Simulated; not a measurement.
# Sn2Pt: a line through an energy map

One line of a two-coordinate grid on Sn2Pt (Fm-3m, No. 225; 3 atoms in the cell): normal strain along x is varied, at normal strain along z = 7.00 %.

The COD entry's cell or inner coordinates are ideal or old and differ from later refinements, so a difference from it is no clean test against experiment.

Method: DFT PBE, scalar-relativistic, plane waves, PAW.

1 further run of the same task is left out (set aside as unsound or not needed).

## Step 1: The starting structure

The structure is cubic, space group Fm-3m (No. 225). The conventional cell has a = 6.553 Å, b = 6.553 Å, c = 6.553 Å, α = 90.00°, β = 90.00°, γ = 90.00°. Sn (site symmetry -43m) has 4 Pt at 2.84 Å as nearest neighbours. Pt (site symmetry m-3m) has 8 Sn at 2.84 Å as nearest neighbours.

As a file:

```cif
data_structure
_symmetry_space_group_name_H-M 'Fm-3m'
_symmetry_Int_Tables_number 225
_cell_length_a 6.5535
_cell_length_b 6.5535
_cell_length_c 6.5535
_cell_angle_alpha 90.000
_cell_angle_beta 90.000
_cell_angle_gamma 90.000
_cell_volume 281.46
loop_
_atom_site_label
_atom_site_type_symbol
_atom_site_symmetry_multiplicity
_atom_site_Wyckoff_symbol
_atom_site_fract_x
_atom_site_fract_y
_atom_site_fract_z
_atom_site_occupancy
Sn1 Sn 8 c 0.25000 0.75000 0.75000 1
Pt1 Pt 4 a 0.00000 0.00000 0.00000 1
```

It is the result of an earlier relaxation at this level (volume 23.46 Å³/atom; gap on the mesh: none (metal)).

## Step 2: What is varied

The energy is mapped over two homogeneous strains (x along [1 0 0], y along [0 1 0], z along [0 0 1] of the conventional cell).

The axes are (1) normal strain along x: 7 values from −7.00 %; (2) normal strain along z: 7 values from −7.00 %.

Nothing else is relaxed (symmetry fixes all fractional coordinates). Energies count from the relaxed crystal. Points are written as (first, second).

## Step 3: Grid point (−4.67 %, 7.00 %)

input.yaml reads:

```yaml
crystal:
  lattice:
    - [0.0, 3.2767452959, 3.5061174666]
    - [3.1237212906, 0.0, 3.5061174666]
    - [3.1237212906, 3.2767452959, 0.0]
  atoms:
    - { symbol: Sn, position: [0.25, 0.25, 0.25] }
    - { symbol: Sn, position: [0.75, 0.75, 0.75] }
    - { symbol: Pt, position: [0.0, 0.0, 0.0] }
basis:
  ecutwfc: 420
kpoints:
  mp_grid: { grid: [10, 10, 10] }
hamiltonian:
  xc: pbe
scf:
  occupations: { method: gaussian, width: 0.15 }
output:
  forces: true
  stress: true
  eigenvalues: true
```

Run with:

```
$ dft run input.yaml --threads 1 --pin off --max-ram 2048MiB --backend cpu --events-out ev --progress --plain --runs-dir out
```

The program printed (excerpt; [...] marks lines left out):

```text
Warning: RAYON_NUM_THREADS=1 ignored (pool sized by the plan → 1); use --threads N
[...]
Pseudopotentials: kind: paw
Pseudopotential: Sn, paw, valence charge 14, recommended cutoff 420 eV (normal), Sn.paw
Pseudopotential: Pt, paw, valence charge 18, recommended cutoff 420 eV (normal), Pt.paw
Functional definition: PBE
[...]
Crystal: 3 atoms, lattice volume = 71.775 Å³
Basis set: ecut = 420 eV, 1391 PW (Γ), exchange–correlation on 72×64×64 points (8 copies of the dense FFT grid, shifted against one another)
Bands: 28, of which v1, the nominal top of the filled ones, is band 23 counted from 1 (22 counted from 0)
Symmetry: 8 space group operations
Space group: Fmmm (ITA 69), of the structure as read, at distance tolerance 4.2e-5 Å
k-points: 171 of 1000
[...]
SCF iter   1: F=—  HF=-24572.674969 eV  |F-HF|=—  |Δ(HF+E_count)|=         —  Δρ=4.06e-3  dr2=2.33e-2  ethr=1.77e-3  ⟨swp⟩=6.1  Hψ=20149  notcnv=0
[...]
SCF iter   6: F=-24572.671147 eV  HF=-24572.671147 eV  |F-HF|=4.48e-9  |Δ(HF+E_count)|=   2.68e-8  Δρ=3.06e-6  dr2=9.81e-9  ethr=2.17e-10  ⟨swp⟩=7.0  Hψ=21370  notcnv=0
[...]
SCF converged after 6 iterations
Free energy (F): -24572.671147 eV
[...]
E sigma→0 (E₀):  -24572.664106 eV
Entropy (-TS):   -0.014082 eV (-4.694 meV/atom)
Fermi energy:    13.068935 eV
[...]
--- Forces (eV/Å), atoms counted from 1 ---
  atom   1  Sn     0.00000000     0.00000000     0.00000000
  atom   2  Sn     0.00000000     0.00000000     0.00000000
  atom   3  Pt     0.00000000     0.00000000    -0.00000000
[...]
--- Stress (GPa, compression-positive) ---
        1.957714       0.000000       0.000000
        0.000000      -1.356882       0.000000
        0.000000       0.000000      -5.458754
  P = ⅓ Tr σ = -1.6193 GPa (-16.193 kbar)
--- Band table (eV; the first three rows and the last of 171) ---
  k-point 0: bands = ["-85.5151", "-39.7830", "-39.7395", "-39.7150", "-8.7644", "-8.6540", "-8.6522", "-8.6200", "-8.5871", "-8.5070", "-8.4964", "-8.4915", "-8.4260", "-8.3829", "1.9588", "8.2184", "8.3535", "8.5032", "9.7436", "9.9876", "10.0251", "14.5278", "14.6802", "15.2936", [...]
[...]
```

Run time: 13 s. Hardware: 1 thread of Arm Neoverse V2, shared host; peak memory 0.52 GiB.

On the map this point reads 35 meV/atom.

## Step 4: The run at (−2.33 %, 7.00 %)

input.yaml: that of step 3 with these lines changed.

```diff
@@ -3,4 +3,4 @@
     - [0.0, 3.2767452959, 3.5061174666]
-    - [3.1237212906, 0.0, 3.5061174666]
-    - [3.1237212906, 3.2767452959, 0.0]
+    - [3.2003971305, 0.0, 3.5061174666]
+    - [3.2003971305, 3.2767452959, 0.0]
   atoms:
```

Run with:

```
$ dft run input.yaml --threads 1 --pin off --max-ram 2048MiB --backend cpu --events-out ev --progress --plain --runs-dir out
```

The program printed (excerpt; [...] marks lines left out):

```text
Warning: RAYON_NUM_THREADS=1 ignored (pool sized by the plan → 1); use --threads N
[...]
[... 4 set-up lines as earlier in the session ...]
[...]
Crystal: 3 atoms, lattice volume = 73.537 Å³
Basis set: ecut = 420 eV, 1427 PW (Γ), exchange–correlation on 72×64×64 points (8 copies of the dense FFT grid, shifted against one another)
Bands: 28, of which v1, the nominal top of the filled ones, is band 23 counted from 1 (22 counted from 0)
[... 2 set-up lines as earlier in the session ...]
k-points: 171 of 1000
[...]
SCF iter   1: F=—  HF=-24572.680105 eV  |F-HF|=—  |Δ(HF+E_count)|=         —  Δρ=4.32e-3  dr2=2.83e-2  ethr=1.77e-3  ⟨swp⟩=6.1  Hψ=20168  notcnv=0
[...]
SCF iter   6: F=-24572.675326 eV  HF=-24572.675326 eV  |F-HF|=4.12e-9  |Δ(HF+E_count)|=   2.98e-8  Δρ=2.92e-6  dr2=7.81e-9  ethr=2.17e-10  ⟨swp⟩=6.9  Hψ=21113  notcnv=0
[...]
SCF converged after 6 iterations
Free energy (F): -24572.675326 eV
[...]
E sigma→0 (E₀):  -24572.668723 eV
Entropy (-TS):   -0.013206 eV (-4.402 meV/atom)
Fermi energy:    12.628035 eV
[...]
--- Forces (eV/Å), atoms counted from 1 ---
  atom   1  Sn    -0.00000000     0.00000000     0.00000000
  atom   2  Sn     0.00000000     0.00000000     0.00000000
  atom   3  Pt     0.00000000     0.00000000    -0.00000000
[...]
--- Stress (GPa, compression-positive) ---
       -1.135184       0.000000       0.000000
        0.000000      -2.735674       0.000000
        0.000000       0.000000      -6.690857
  P = ⅓ Tr σ = -3.5206 GPa (-35.206 kbar)
--- Band table (eV; the first three rows and the last of 171) ---
[... band rows left out ...]
[...]
```

Wall time 14 s (1 thread of Arm Neoverse V2, shared host); peak memory 0.53 GiB.

Energy on the map's scale: 34 meV/atom.

## Step 5: Grid point (0.00 %, 7.00 %)

input.yaml: that of step 4 with these lines changed.

```diff
@@ -3,4 +3,4 @@
     - [0.0, 3.2767452959, 3.5061174666]
-    - [3.2003971305, 0.0, 3.5061174666]
-    - [3.2003971305, 3.2767452959, 0.0]
+    - [3.2767452959, 0.0, 3.5061174666]
+    - [3.2767452959, 3.2767452959, 0.0]
   atoms:
```

Run with:

```
$ dft run input.yaml --threads 1 --pin off --max-ram 2048MiB --backend cpu --events-out ev --progress --plain --runs-dir out
```

The program printed (excerpt; [...] marks lines left out):

```text
[...]
SCF converged after 6 iterations
Free energy (F): -24572.647714 eV
[...]
E sigma→0 (E₀):  -24572.641364 eV
Entropy (-TS):   -0.012700 eV (-4.233 meV/atom)
Fermi energy:    12.205940 eV
[...]
--- Forces (eV/Å), atoms counted from 1 ---
  atom   1  Sn     0.00000000     0.00000000     0.00000000
  atom   2  Sn    -0.00000000    -0.00000000     0.00000000
  atom   3  Pt    -0.00000000    -0.00000000    -0.00000000
[...]
--- Stress (GPa, compression-positive) ---
       -3.848291       0.000000       0.000000
        0.000000      -3.848291       0.000000
        0.000000       0.000000      -7.704938
  P = ⅓ Tr σ = -5.1338 GPa (-51.338 kbar)
--- Band table (eV; the first three rows and the last of 102) ---
  k-point 0: bands = ["-86.1893", "-40.4420", "-40.4008", "-40.4008", "-9.4980", "-9.4383", "-9.4152", "-9.3846", "-9.3846", "-9.2990", "-9.2990", "-9.2931", "-9.2301", "-9.2069", "1.5177", "7.7336", "7.7336", "7.8924", "8.9522", "9.1475", "9.3050", "13.9961", "14.1621", "14.1621", [...]
[...]
```

Run time: 8.4 s. Hardware: 1 thread of Arm Neoverse V2, shared host; peak memory 0.45 GiB.

Energy on the map's scale: 43 meV/atom.

## Step 6: Point (2.33 %, 7.00 %)

input.yaml: that of step 5 with these lines changed.

```diff
@@ -3,4 +3,4 @@
     - [0.0, 3.2767452959, 3.5061174666]
-    - [3.2767452959, 0.0, 3.5061174666]
-    - [3.2767452959, 3.2767452959, 0.0]
+    - [3.3530934613, 0.0, 3.5061174666]
+    - [3.3530934613, 3.2767452959, 0.0]
   atoms:
```

Run with:

```
$ dft run input.yaml --threads 1 --pin off --max-ram 2048MiB --backend cpu --events-out ev --progress --plain --runs-dir out
```

The program printed (excerpt; [...] marks lines left out):

```text
Warning: RAYON_NUM_THREADS=1 ignored (pool sized by the plan → 1); use --threads N
[...]
[... 4 set-up lines as earlier in the session ...]
[...]
Crystal: 3 atoms, lattice volume = 77.045 Å³
Basis set: ecut = 420 eV, 1499 PW (Γ), exchange–correlation on 72×72×64 points (8 copies of the dense FFT grid, shifted against one another)
Bands: 28, of which v1, the nominal top of the filled ones, is band 23 counted from 1 (22 counted from 0)
[... 1 set-up line as earlier in the session ...]
Space group: Fmmm (ITA 69), of the structure as read, at distance tolerance 4.3e-5 Å
k-points: 171 of 1000
[...]
SCF iter   1: F=—  HF=-24572.597889 eV  |F-HF|=—  |Δ(HF+E_count)|=         —  Δρ=4.43e-3  dr2=3.23e-2  ethr=1.77e-3  ⟨swp⟩=6.1  Hψ=20164  notcnv=0
[...]
SCF iter   6: F=-24572.592407 eV  HF=-24572.592407 eV  |F-HF|=5.68e-9  |Δ(HF+E_count)|=   3.37e-8  Δρ=2.67e-6  dr2=7.76e-9  ethr=2.17e-10  ⟨swp⟩=6.8  Hψ=20817  notcnv=0
[...]
SCF converged after 6 iterations
Free energy (F): -24572.592407 eV
[...]
E sigma→0 (E₀):  -24572.585720 eV
Entropy (-TS):   -0.013374 eV (-4.458 meV/atom)
Fermi energy:    11.800466 eV
[...]
--- Forces (eV/Å), atoms counted from 1 ---
  atom   1  Sn     0.00000000     0.00000000     0.00000000
  atom   2  Sn     0.00000000    -0.00000000    -0.00000000
  atom   3  Pt     0.00000000     0.00000000    -0.00000000
[...]
--- Stress (GPa, compression-positive) ---
       -6.190811       0.000000       0.000000
        0.000000      -4.781413      -0.000000
        0.000000      -0.000000      -8.528549
  P = ⅓ Tr σ = -6.5003 GPa (-65.003 kbar)
--- Band table (eV; the first three rows and the last of 171) ---
[... band rows left out ...]
[...]
```

It took 16 s on 1 thread of Arm Neoverse V2, shared host; peak memory 0.54 GiB.

That is 61 meV/atom from the zero.

## Step 7: The run at (4.67 %, 7.00 %)

input.yaml: that of step 6 with these lines changed.

```diff
@@ -3,4 +3,4 @@
     - [0.0, 3.2767452959, 3.5061174666]
-    - [3.3530934613, 0.0, 3.5061174666]
-    - [3.3530934613, 3.2767452959, 0.0]
+    - [3.4297693012, 0.0, 3.5061174666]
+    - [3.4297693012, 3.2767452959, 0.0]
   atoms:
```

Run with:

```
$ dft run input.yaml --threads 1 --pin off --max-ram 2048MiB --backend cpu --events-out ev --progress --plain --runs-dir out
```

The program printed (excerpt; [...] marks lines left out):

```text
Warning: RAYON_NUM_THREADS=1 ignored (pool sized by the plan → 1); use --threads N
[...]
[... 4 set-up lines as earlier in the session ...]
[...]
Crystal: 3 atoms, lattice volume = 78.807 Å³
Basis set: ecut = 420 eV, 1523 PW (Γ), exchange–correlation on 72×72×64 points (8 copies of the dense FFT grid, shifted against one another)
Bands: 28, of which v1, the nominal top of the filled ones, is band 23 counted from 1 (22 counted from 0)
[... 2 set-up lines as earlier in the session ...]
k-points: 171 of 1000
[...]
SCF iter   1: F=—  HF=-24572.518493 eV  |F-HF|=—  |Δ(HF+E_count)|=         —  Δρ=4.34e-3  dr2=3.18e-2  ethr=1.77e-3  ⟨swp⟩=6.0  Hψ=20095  notcnv=0
[...]
SCF iter   6: F=-24572.513161 eV  HF=-24572.513161 eV  |F-HF|=5.89e-9  |Δ(HF+E_count)|=   4.59e-8  Δρ=3.13e-6  dr2=9.55e-9  ethr=2.17e-10  ⟨swp⟩=6.8  Hψ=21024  notcnv=0
[...]
SCF converged after 6 iterations
Free energy (F): -24572.513161 eV
[...]
E sigma→0 (E₀):  -24572.505572 eV
Entropy (-TS):   -0.015178 eV (-5.059 meV/atom)
Fermi energy:    11.414231 eV
[...]
--- Forces (eV/Å), atoms counted from 1 ---
  atom   1  Sn    -0.00000000     0.00000000     0.00000000
  atom   2  Sn     0.00000000     0.00000000     0.00000000
  atom   3  Pt     0.00000000     0.00000000     0.00000000
[...]
--- Stress (GPa, compression-positive) ---
       -8.159154       0.000000       0.000000
        0.000000      -5.562539       0.000000
        0.000000       0.000000      -9.205710
  P = ⅓ Tr σ = -7.6425 GPa (-76.425 kbar)
--- Band table (eV; the first three rows and the last of 171) ---
[...]
```

Run time: 15 s. Hardware: 1 thread of Arm Neoverse V2, shared host; peak memory 0.54 GiB.

On the map this point reads 88 meV/atom.

## Step 8: A further run, with the input changed

input.yaml: that of step 7 with these lines changed.

```diff
@@ -17,5 +17,7 @@
   occupations: { method: gaussian, width: 0.15 }
+  max_iter: 80
 output:
   forces: true
+  eigenvalues: true
   stress: true
-  eigenvalues: true
+accuracy: 2.5
```

Run with:

```
$ dft run input.yaml --threads 1 --pin off --max-ram 2048MiB --backend cpu --events-out ev --progress --plain --runs-dir out
```

The program printed:

```text
Error: YAML parse error: error: line 23 column 1: unknown variant `2.5`, expected one of low, medium, high
  --> <input>:23:1
   |
21 |   eigenvalues: true
22 |   stress: true
23 | accuracy: 2.5
   | ^ unknown variant `2.5`, expected one of low, medium, high
```

It took 0.01 s on 1 thread of Arm Neoverse V2, shared host; peak memory 0.07 GiB.

## Step 9: Diagnosis

The program refused the input before any cycle. The line that matters: «line 23 column 1: unknown variant `2.5`, expected one of low, medium, high»

Look at the input: accuracy is 2.5. A value is not one that its key takes.

Remedy: delete accuracy (the default then holds).

## Step 10: Grid point (7.00 %, 7.00 %)

input.yaml: that of step 7 with these lines changed.

```diff
@@ -3,4 +3,4 @@
     - [0.0, 3.2767452959, 3.5061174666]
-    - [3.4297693012, 0.0, 3.5061174666]
-    - [3.4297693012, 3.2767452959, 0.0]
+    - [3.5061174666, 0.0, 3.5061174666]
+    - [3.5061174666, 3.2767452959, 0.0]
   atoms:
```

Run with:

```
$ dft run input.yaml --threads 1 --pin off --max-ram 2048MiB --backend cpu --events-out ev --progress --plain --runs-dir out
```

The program printed (excerpt; [...] marks lines left out):

```text
[...]
SCF converged after 6 iterations
Free energy (F): -24572.414751 eV
[...]
E sigma→0 (E₀):  -24572.406013 eV
Entropy (-TS):   -0.017475 eV (-5.825 meV/atom)
Fermi energy:    11.051635 eV
[...]
--- Forces (eV/Å), atoms counted from 1 ---
  atom   1  Sn     0.00000000     0.00000000     0.00000000
  atom   2  Sn    -0.00000000     0.00000000    -0.00000000
  atom   3  Pt    -0.00000000    -0.00000000     0.00000000
[...]
--- Stress (GPa, compression-positive) ---
       -9.760112       0.000000       0.000000
        0.000000      -6.201064       0.000000
        0.000000       0.000000      -9.760112
  P = ⅓ Tr σ = -8.5738 GPa (-85.738 kbar)
--- Band table (eV; the first three rows and the last of 102) ---
[...]
```

Run time: 9.8 s. Hardware: 1 thread of Arm Neoverse V2, shared host; peak memory 0.47 GiB.

Energy on the map's scale: 121 meV/atom.

## Step 11: Results

```
normal strain along x (%)  step  energy (meV/atom)  slope (meV/atom per %)  pressure (GPa)
                    −7.00     –                 49                    −8.6             0.6
                    −4.67     3                 35                    −3.1            −1.6
                    −2.33     4                 34                     1.8            −3.5
                     0.00     5                 43                     6.0            −5.1
                     2.33     6                 61                     9.7            −6.5
                     4.67     7                 88                    12.8            −7.6
                     7.00    10                121                    15.3            −8.6
```

Energies count from the relaxed crystal. Rows without a step come from runs not printed here or follow by symmetry. Slopes come from the forces (and the stress, where the cell changes), not from differences of energies.

```
                                           run  outcome
step 8, run with accuracy 2.5 (against step 7)  refused
```

The lowest point of the line is at −2.33 %, 34 meV/atom from the zero. Energies and slopes round the minimum, fitted together, put the minimum at −3.222 %, with a curvature of about 2 meV/atom per %². Divided by the reference volume, that is a stiffness of about 140 GPa for this pattern of strain. The highest point computed, at 7.00 %, lies 87 meV/atom above the lowest. This is one cut through a surface in two coordinates; the map's lowest point lies off it. The runs treat Pt without spin-orbit coupling.
